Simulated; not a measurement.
Working through a single point in a Gaussian basis of AlBr2, SMILES [Br][Al][Br]

With the program, Python API.

At the Python prompt:
```pycon
>>> from pathlib import Path
>>> import dft as az
>>> from ase import Atoms
>>> import numpy as np
>>> import pandas as pd
>>> BASIS_SET = "6-31G*"
>>> FUNCTIONAL = "LC-wPBE"
>>> atoms = Atoms(["Br", "Al", "Br"], positions=[
...     [0.6502, 1.8767, 0.5511],
...     [0.5891, -0.4405, 0.2774],
...     [-1.2502, -1.501, -0.8417],
... ])
>>> albr2 = az.Crystal.molecule_from_ase(atoms)
>>> calc = albr2.calculation()
>>> calc = calc.basis(gaussian=BASIS_SET).functional(FUNCTIONAL)
>>> calc = calc.spin("collinear", total=1).forces()
>>> calc = calc.orbitals()
>>> done = calc.run(threads=1, backend="cpu", runs_dir="runs")
>>> r = done.report
>>> r["published_state_doubts"]
[]
>>> r["converged"], r["free_energy_ev"]
(True, -146653.5582673606)
>>> r["free_energy_ev"]
-146653.5582673606
>>> print(f"E = {r['free_energy_ev']:.6f} eV = {r['free_energy_ev'] / 27.211386246:.7f} Ha")
E = -146653.558267 eV = -5389.4188610 Ha
>>> print("converged:", r["converged"], " doubts:", r["published_state_doubts"] or "none")
converged: True  doubts: none
>>> state = r["mean_field"]["state"]
>>> print(f"mean field: {state['energy']['hartree']:.7f} Ha, <S^2> = {abs(state['spin_squared']):.4f}, stability: {state.get('stability', {}).get('kind')}")
mean field: -5389.4188610 Ha, <S^2> = 0.7549, stability: minimum
>>> symbols = [site.symbol for site in albr2.cartesian_sites]
>>> print("forces (eV/A)")
forces (eV/A)
>>> for symbol, f in zip(symbols, r["forces_ev_ang"]):
...     print(f"  {symbol:2s} {f[0]:9.4f} {f[1]:9.4f} {f[2]:9.4f}")
...
  Br   -0.0655   -0.9938   -0.1389
  Al   -1.0762    0.2861   -0.5609
  Br    1.1417    0.7078    0.6998
>>> charges = r["charge_distribution"]
>>> table = pd.DataFrame({"atom": symbols, "mulliken": charges["mulliken_charges_e"], "lowdin": charges["lowdin_charges_e"]})
>>> table.round(3)
  atom  mulliken  lowdin
0   Br    -0.272  -0.025
1   Al     0.581   0.098
2   Br    -0.309  -0.072
>>> print("dipole (e A):", np.round(charges["dipole_moment_e_ang"], 4) + 0.0)
dipole (e A): [ 0.362  -0.1841  0.1796]
>>> lines = Path(r["orbitals_path"]).read_text().splitlines()
>>> field_of = lambda key: [line.split("=")[1].strip() for line in lines if line.startswith(key)]
>>> orbitals = [(27.211386 * float(e), s, float(n)) for e, s, n in zip(field_of("Ene="), field_of("Spin="), field_of("Occup="))]
>>> homo = max(e for e, _, n in orbitals if n > 0.5)
>>> lumo = min(e for e, _, n in orbitals if n < 0.5)
>>> for e, spin, n in sorted(orbitals):
...     if homo - 10 < e < lumo + 5:
...         print(f"{spin:6s} {e:10.3f} eV  occupation {n:.0f}")
...
Alpha     -15.166 eV  occupation 1
Beta      -14.462 eV  occupation 1
Alpha     -12.998 eV  occupation 1
Beta      -12.484 eV  occupation 1
Alpha     -11.989 eV  occupation 1
Alpha     -11.852 eV  occupation 1
Beta      -11.798 eV  occupation 1
Beta      -11.743 eV  occupation 1
Alpha     -11.375 eV  occupation 1
Beta      -11.349 eV  occupation 1
Alpha     -11.252 eV  occupation 1
Beta      -11.192 eV  occupation 1
Alpha      -9.393 eV  occupation 1
Beta       -1.780 eV  occupation 0
Alpha      -0.504 eV  occupation 0
Beta        0.309 eV  occupation 0
Alpha       1.484 eV  occupation 0
Beta        1.891 eV  occupation 0
Alpha       1.964 eV  occupation 0
Beta        2.704 eV  occupation 0
```

Reading the output:
- Total energies depend on the basis set; only differences at equal settings carry meaning.
- The geometry is a force-field or estimated start, not a minimum of this method, and the basis set is short of its limit.
- The Löwdin charges here are taken after orthogonalising the functions within each atom; they differ from plain Löwdin charges, and their signs can be unphysical.
- Levels such as HOMO and LUMO are orbital energies: with these approximate functionals they aren't the ionisation energy and electron affinity, and their gap isn't the fundamental gap.
- Finished in 6.6 s on 1 thread of Arm Neoverse V1, on a shared host, peak memory 0.31 GiB.
